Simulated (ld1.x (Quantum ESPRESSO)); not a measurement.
# A PAW potential for Zn, from input to tests, part 2 of 2

Task: generate the file, and judge it by its errors in other configurations, its logarithmic derivatives, its ghosts and its cutoff.

ld1.x (Quantum ESPRESSO) 7.5; PBEsol, scalar-relativistic. Earlier steps stand in the parts before.

**3. Configuration tests**

Zn.test.in reads:

```
 &input
   title='Zn', zed=30., rel=1, dft='PBESOL', iswitch=2,
   config='[Ar] 3d10 4s2 4p0'
 /
 &test
   file_pseudo='Zn.UPF', nconf=8,
   configts(1)='3s2 3p6 3d10 4s2 4p0',
   configts(2)='3s2 3p6 3d10 4s1 4p0',
   configts(3)='3s2 3p6 3d10 4s0 4p0',
   configts(4)='3s2 3p6 3d9 4s0 4p0',
   configts(5)='3s2 3p6 3d9 4s2 4p0',
   configts(6)='3s2 3p6 3d8 4s0 4p0',
   configts(7)='3s2 3p6 3d10 4s1.5 4p0',
   configts(8)='3s2 3p6 3d9 4s2 4p1'
 /
```

Started as:

```bash
$ ld1.x < Zn.test.in > Zn.test.out
```

Zn.test.out, the pseudopotential blocks, each with the warnings that came before it:

```text
     ---------------------- Testing the pseudopotential ----------------------

     Zn
     scalar relativistic calculation

     atomic number is 30.00   valence charge is 20.00
     dft =SLA  PW   PSX  PSC   lsd =0 sic =0 latt =0  beta=0.20 tr2=1.0E-14
     mesh =1201 r(mesh) =  99.36527 xmin = -7.00 dx = 0.01250

     n l     nl             e AE (Ry)        e PS (Ry)    De AE-PS (Ry)
     1 0     3S   1( 2.00)       -9.47565       -9.47576        0.00011
     2 1     3P   1( 6.00)       -6.11918       -6.11928        0.00010
     3 2     3D   1(10.00)       -0.74737       -0.74742        0.00006
     2 0     4S   1( 2.00)       -0.44082       -0.44083        0.00001
     3 1     4P   1( 0.00)       -0.07904       -0.07903       -0.00001

     eps = 1.9E-15  iter = 12

     Etot =   -3589.203378 Ry,   -1794.601689 Ha,  -48833.599715 eV
     Etotps =  -547.000120 Ry,    -273.500060 Ha,   -7442.315769 eV

     Ekin =     502.729749 Ry,     251.364875 Ha,    6839.986689 eV
     Encl =   -1312.183707 Ry,    -656.091853 Ha,  -17853.168834 eV
     Ehrt =     402.590412 Ry,     201.295206 Ha,    5477.521604 eV
     Ecxc =    -140.136574 Ry,     -70.068287 Ha,   -1906.655228 eV
     (Ecc =      -0.085788 Ry,      -0.042894 Ha,      -1.167202 eV)

     ---------------------- End of pseudopotential test ----------------------

     ---------------------- Testing the pseudopotential ----------------------

     Zn
     scalar relativistic calculation

     atomic number is 30.00   valence charge is 20.00
     dft =SLA  PW   PSX  PSC   lsd =0 sic =0 latt =0  beta=0.20 tr2=1.0E-14
     mesh =1201 r(mesh) =  99.36527 xmin = -7.00 dx = 0.01250

     n l     nl             e AE (Ry)        e PS (Ry)    De AE-PS (Ry)
     1 0     3S   1( 2.00)      -10.18654      -10.18575       -0.00079
     2 1     3P   1( 6.00)       -6.83114       -6.83036       -0.00078
     3 2     3D   1(10.00)       -1.45468       -1.45397       -0.00071
     2 0     4S   1( 1.00)       -1.02785       -1.02781       -0.00005
     3 1     4P   1( 0.00)       -0.56657       -0.56646       -0.00011

     eps = 9.3E-15  iter = 14

     Etot =   -3588.475779 Ry,   -1794.237890 Ha,  -48823.700231 eV
     Etotps =  -546.272492 Ry,    -273.136246 Ha,   -7432.415894 eV
     dEtot_ae =       0.727599 Ry
     dEtot_ps =       0.727627 Ry,   Delta E=      -0.000029 Ry

     Ekin =     502.112209 Ry,     251.056105 Ha,    6831.584634 eV
     Encl =   -1297.493678 Ry,    -648.746839 Ha,  -17653.300816 eV
     Ehrt =     388.829902 Ry,     194.414951 Ha,    5290.300318 eV
     Ecxc =    -139.720925 Ry,     -69.860463 Ha,   -1901.000030 eV
     (Ecc =      -0.085788 Ry,      -0.042894 Ha,      -1.167202 eV)

     ---------------------- End of pseudopotential test ----------------------

     ---------------------- Testing the pseudopotential ----------------------

     Zn
     scalar relativistic calculation

     atomic number is 30.00   valence charge is 20.00
     dft =SLA  PW   PSX  PSC   lsd =0 sic =0 latt =0  beta=0.20 tr2=1.0E-14
     mesh =1201 r(mesh) =  99.36527 xmin = -7.00 dx = 0.01250

     n l     nl             e AE (Ry)        e PS (Ry)    De AE-PS (Ry)
     1 0     3S   1( 2.00)      -11.00698      -11.00856        0.00158
     2 1     3P   1( 6.00)       -7.65251       -7.65454        0.00203
     3 2     3D   1(10.00)       -2.26633       -2.26682        0.00049
     2 0     4S   1( 0.00)       -1.67795       -1.67885        0.00090
     3 1     4P   1( 0.00)       -1.13417       -1.13317       -0.00099

     eps = 7.1E-15  iter = 14

     Etot =   -3587.127202 Ry,   -1793.563601 Ha,  -48805.351898 eV
     Etotps =  -544.923530 Ry,    -272.461765 Ha,   -7414.062318 eV
     dEtot_ae =       2.076176 Ry
     dEtot_ps =       2.076590 Ry,   Delta E=      -0.000414 Ry

     Ekin =     501.059433 Ry,     250.529717 Ha,    6817.260885 eV
     Encl =   -1280.346346 Ry,    -640.173173 Ha,  -17419.999472 eV
     Ehrt =     373.650250 Ry,     186.825125 Ha,    5083.770640 eV
     Ecxc =    -139.286867 Ry,     -69.643434 Ha,   -1895.094370 eV
     (Ecc =      -0.085788 Ry,      -0.042894 Ha,      -1.167202 eV)

     ---------------------- End of pseudopotential test ----------------------

     ---------------------- Testing the pseudopotential ----------------------

     Zn
     scalar relativistic calculation

     atomic number is 30.00   valence charge is 20.00
     dft =SLA  PW   PSX  PSC   lsd =0 sic =0 latt =0  beta=0.20 tr2=1.0E-14
     mesh =1201 r(mesh) =  99.36527 xmin = -7.00 dx = 0.01250

     n l     nl             e AE (Ry)        e PS (Ry)    De AE-PS (Ry)
     1 0     3S   1( 2.00)      -12.54750      -12.55536        0.00786  !
     2 1     3P   1( 6.00)       -9.17772       -9.18707        0.00935  !
     3 2     3D   1( 9.00)       -3.72556       -3.72975        0.00419
     2 0     4S   1( 0.00)       -2.59338       -2.60498        0.01160  !
     3 1     4P   1( 0.00)       -1.93722       -1.93351       -0.00371

     eps = 9.5E-15  iter = 16

     Etot =   -3584.149866 Ry,   -1792.074933 Ha,  -48764.843178 eV
     Etotps =  -541.944061 Ry,    -270.972030 Ha,   -7373.524581 eV
     dEtot_ae =       5.053512 Ry
     dEtot_ps =       5.056059 Ry,   Delta E=      -0.002547 Ry

     Ekin =     499.064874 Ry,     249.532437 Ha,    6790.123520 eV
     Encl =   -1250.129872 Ry,    -625.064936 Ha,  -17008.883407 eV
     Ehrt =     347.031247 Ry,     173.515623 Ha,    4721.600646 eV
     Ecxc =    -137.910309 Ry,     -68.955154 Ha,   -1876.365341 eV
     (Ecc =      -0.085788 Ry,      -0.042894 Ha,      -1.167202 eV)

     ---------------------- End of pseudopotential test ----------------------

     ---------------------- Testing the pseudopotential ----------------------

     Zn
     scalar relativistic calculation

     atomic number is 30.00   valence charge is 20.00
     dft =SLA  PW   PSX  PSC   lsd =0 sic =0 latt =0  beta=0.20 tr2=1.0E-14
     mesh =1201 r(mesh) =  99.36527 xmin = -7.00 dx = 0.01250

     n l     nl             e AE (Ry)        e PS (Ry)    De AE-PS (Ry)
     1 0     3S   1( 2.00)      -10.73501      -10.71774       -0.01727  !
     2 1     3P   1( 6.00)       -7.36605       -7.34876       -0.01729  !
     3 2     3D   1( 9.00)       -1.93657       -1.92354       -0.01302  !
     2 0     4S   1( 2.00)       -1.17029       -1.16989       -0.00039
     3 1     4P   1( 0.00)       -0.65881       -0.65939        0.00058

     eps = 9.3E-15  iter = 25

     Etot =   -3587.885309 Ry,   -1793.942655 Ha,  -48815.666476 eV
     Etotps =  -545.687086 Ry,    -272.843543 Ha,   -7424.451036 eV
     dEtot_ae =       1.318069 Ry
     dEtot_ps =       1.313034 Ry,   Delta E=       0.005035 Ry

     Ekin =     501.685364 Ry,     250.842682 Ha,    6825.777103 eV
     Encl =   -1288.115654 Ry,    -644.057827 Ha,  -17525.706298 eV
     Ehrt =     379.753248 Ry,     189.876624 Ha,    5166.806160 eV
     Ecxc =    -139.010044 Ry,     -69.505022 Ha,   -1891.328001 eV
     (Ecc =      -0.085788 Ry,      -0.042894 Ha,      -1.167202 eV)

     ---------------------- End of pseudopotential test ----------------------

     Warning: n=3, l=2 expected 0 nodes, found 1
     ---------------------- Testing the pseudopotential ----------------------

     Zn
     scalar relativistic calculation

     atomic number is 30.00   valence charge is 20.00
     dft =SLA  PW   PSX  PSC   lsd =0 sic =0 latt =0  beta=0.20 tr2=1.0E-14
     mesh =1201 r(mesh) =  99.36527 xmin = -7.00 dx = 0.01250

     n l     nl             e AE (Ry)        e PS (Ry)    De AE-PS (Ry)
     1 0     3S   1( 2.00)      -14.28922      -14.31234        0.02312  !
     2 1     3P   1( 6.00)      -10.90032      -10.92612        0.02580  !
     3 2     3D   1( 8.00)       -5.38835       -5.40430        0.01595  !
     2 0     4S   1( 0.00)       -3.61692       -3.66516        0.04823  !
     3 1     4P   1( 0.00)       -2.85998       -2.85507       -0.00491

     eps = 4.5E-15  iter = 20

     Etot =   -3579.609029 Ry,   -1789.804514 Ha,  -48703.061946 eV
     Etotps =  -537.393723 Ry,    -268.696861 Ha,   -7311.614081 eV
     dEtot_ae =       9.594349 Ry
     dEtot_ps =       9.606397 Ry,   Delta E=      -0.012048 Ry

     Ekin =     495.829934 Ry,     247.914967 Ha,    6746.109927 eV
     Encl =   -1215.302876 Ry,    -607.651438 Ha,  -16535.037982 eV
     Ehrt =     318.331858 Ry,     159.165929 Ha,    4331.125576 eV
     Ecxc =    -136.252640 Ry,     -68.126320 Ha,   -1853.811603 eV
     (Ecc =      -0.085788 Ry,      -0.042894 Ha,      -1.167202 eV)

     ---------------------- End of pseudopotential test ----------------------

     ---------------------- Testing the pseudopotential ----------------------

     Zn
     scalar relativistic calculation

     atomic number is 30.00   valence charge is 20.00
     dft =SLA  PW   PSX  PSC   lsd =0 sic =0 latt =0  beta=0.20 tr2=1.0E-14
     mesh =1201 r(mesh) =  99.36527 xmin = -7.00 dx = 0.01250

     n l     nl             e AE (Ry)        e PS (Ry)    De AE-PS (Ry)
     1 0     3S   1( 2.00)       -9.81539       -9.81489       -0.00050
     2 1     3P   1( 6.00)       -6.45945       -6.45892       -0.00053
     3 2     3D   1(10.00)       -1.08586       -1.08546       -0.00040
     2 0     4S   1( 1.50)       -0.72436       -0.72430       -0.00005
     3 1     4P   1( 0.00)       -0.30877       -0.30875       -0.00002

     eps = 6.3E-15  iter = 12

     Etot =   -3588.913068 Ry,   -1794.456534 Ha,  -48829.649846 eV
     Etotps =  -546.709793 Ry,    -273.354896 Ha,   -7438.365666 eV
     dEtot_ae =       0.290310 Ry
     dEtot_ps =       0.290327 Ry,   Delta E=      -0.000017 Ry

     Ekin =     502.477560 Ry,     251.238780 Ha,    6836.555478 eV
     Encl =   -1305.186528 Ry,    -652.593264 Ha,  -17757.967375 eV
     Ehrt =     395.933624 Ry,     197.966812 Ha,    5386.951389 eV
     Ecxc =    -139.934448 Ry,     -69.967224 Ha,   -1903.905158 eV
     (Ecc =      -0.085788 Ry,      -0.042894 Ha,      -1.167202 eV)

     ---------------------- End of pseudopotential test ----------------------

     ---------------------- Testing the pseudopotential ----------------------

     Zn
     scalar relativistic calculation

     atomic number is 30.00   valence charge is 20.00
     dft =SLA  PW   PSX  PSC   lsd =0 sic =0 latt =0  beta=0.20 tr2=1.0E-14
     mesh =1201 r(mesh) =  99.36527 xmin = -7.00 dx = 0.01250

     n l     nl             e AE (Ry)        e PS (Ry)    De AE-PS (Ry)
     1 0     3S   1( 2.00)      -10.13531      -10.12174       -0.01358  !
     2 1     3P   1( 6.00)       -6.76609       -6.75405       -0.01204  !
     3 2     3D   1( 9.00)       -1.33799       -1.32684       -0.01115  !
     2 0     4S   1( 2.00)       -0.63730       -0.63845        0.00115
     3 1     4P   1( 1.00)       -0.19018       -0.18875       -0.00143

     eps = 9.2E-15  iter = 19

     Etot =   -3588.300612 Ry,   -1794.150306 Ha,  -48821.316959 eV
     Etotps =  -546.101521 Ry,    -273.050761 Ha,   -7430.089715 eV
     dEtot_ae =       0.902766 Ry
     dEtot_ps =       0.898598 Ry,   Delta E=       0.004168 Ry

     Ekin =     503.078867 Ry,     251.539434 Ha,    6844.736684 eV
     Encl =   -1301.083938 Ry,    -650.541969 Ha,  -17702.148792 eV
     Ehrt =     391.281129 Ry,     195.640565 Ha,    5323.650972 eV
     Ecxc =    -139.377580 Ry,     -69.688790 Ha,   -1896.328579 eV
     (Ecc =      -0.085788 Ry,      -0.042894 Ha,      -1.167202 eV)

     ---------------------- End of pseudopotential test ----------------------
```

Energies count from the reference configuration 3s2 3p6 3d10 4s2 4p0; the error is all-electron less pseudo. A star marks tests that logged a warning.

| valence configuration | charge | ΔE all-electron (eV) | error AE − PS (meV) |
| --- | --- | --- | --- |
| 3s2 3p6 3d10 4s1 4p0 | +1 | 9.899 | -0.4 |
| 3s2 3p6 3d10 4s0 4p0 | +2 | 28.248 | -5.6 |
| 3s2 3p6 3d9 4s0 4p0 | +3 | 68.757 | -35 |
| 3s2 3p6 3d9 4s2 4p0 | +1 | 17.933 | +69 |
| 3s2 3p6 3d8 4s0 4p0 * | +4 | 130.538 | -164 |
| 3s2 3p6 3d10 4s1.5 4p0 | +0.5 | 3.950 | -0.2 |
| 3s2 3p6 3d9 4s2 4p1 | 0 | 12.283 | +57 |

**4. Logarithmic derivatives**

Taken from the files of the generation run. The phase is arctan(r·u′/u) with u = r·R, unwrapped, with energies in Ry. A pole is an energy at which the radial function vanishes at the test radius. The pseudo phase is shifted by a multiple of π to meet the all-electron one at the reference energy. Levels narrower than the energy grid can be missing from the poles. Left out: s, where the overlap operator is not positive , so their phases aren't trusted. The last column is the largest difference on the grid between −1 and +1 Ry.

| channel | radius (bohr) | reference (Ry) | poles AE | poles PS | window around the reference with phases within 0.05 rad (Ry) | largest difference near zero (rad) |
| --- | --- | --- | --- | --- | --- | --- |
| p | 1.56 | -0.08 | -5.82 | -5.82 | below 2.2 | 0.003 |
| d | 1.56 | -0.75 | -0.03 | -0.03 | the whole range | 0.000 |

Phases (rad) along the scan:

```csv
E (Ry),p AE,p PS,d AE,d PS
-11.00,1.355,1.352,1.381,1.381
-10.52,1.347,1.344,1.376,1.376
-10.04,1.339,1.336,1.372,1.372
-9.56,1.329,1.325,1.367,1.367
-9.08,1.316,1.313,1.362,1.362
-8.60,1.300,1.297,1.356,1.356
-8.12,1.278,1.274,1.350,1.350
-7.64,1.243,1.238,1.343,1.343
-7.16,1.173,1.167,1.335,1.335
-6.68,0.929,0.921,1.327,1.327
-6.20,-1.099,-1.100,1.317,1.317
-5.72,-1.609,-1.610,1.306,1.306
-5.24,-1.708,-1.710,1.294,1.294
-4.76,-1.756,-1.758,1.278,1.278
-4.28,-1.787,-1.789,1.260,1.260
-3.80,-1.813,-1.815,1.237,1.237
-3.32,-1.837,-1.839,1.207,1.207
-2.84,-1.861,-1.862,1.164,1.164
-2.36,-1.886,-1.887,1.096,1.096
-1.88,-1.913,-1.915,0.968,0.968
-1.40,-1.945,-1.946,0.620,0.619
-0.92,-1.983,-1.983,-0.579,-0.580
-0.44,-2.028,-2.028,-1.367,-1.367
0.04,-2.086,-2.086,-1.593,-1.592
0.52,-2.160,-2.160,-1.698,-1.698
1.00,-2.260,-2.263,-1.768,-1.768
1.48,-2.398,-2.409,-1.824,-1.824
1.96,-2.597,-2.627,-1.877,-1.877
2.44,-2.875,-2.943,-1.933,-1.934
2.92,-3.226,-3.345,-1.998,-1.998
3.40,-3.582,-3.731,-2.078,-2.078
3.88,-3.871,-4.021,-2.184,-2.184
4.36,-4.078,-4.218,-2.332,-2.333
4.84,-4.223,-4.352,-2.550,-2.551
```

**5. Plane-wave convergence, by spherical Bessel functions**

This step uses the generator's waves and projectors in a separate script. Basis: spherical Bessel functions vanishing at 20 bohr, q² up to the cutoff; potential fixed at the reference.

No cutoffs are read. The overlap operator is not positive in s (lowest eigenvalue -4.084), so the test is not defined there. The ghost test is not conclusive.

**6. Results**

This closing draws on all 2 parts.

| quantity | value |
| --- | --- |
| cutoffs | not determined |
| bound ghosts | not determined |
| largest test error (AE − PS) | -164 meV, for 3s2 3p6 3d8 4s0 4p0 (this test logged a warning) |
| largest phase difference near zero energy, channels read | 0.003 rad |
| lowest eigenvalue of the overlap (Bessel basis) | -4.084 (s) |

**Reading.** The overlap operator is not positive definite in s, so a plane-wave run would break down once the basis is large enough. By total energies transferability is fair for so large an energy: the largest error is 164 meV on 130.5 eV, for 3s2 3p6 3d8 4s0 4p0. That test lies far up in energy; among those under 40 eV, nearer to bonding, the largest error is 69 meV. No cutoffs are read. Ghosts could not be judged. Near zero energy the phases of the channels with partial waves that could be evaluated agree within 0.003 rad. All of this concerns the isolated atom, not yet a solid.

The run behind this needed 1.6 s on one thread of Arm Neoverse V2. The machine was shared with other jobs, which can slow a run.
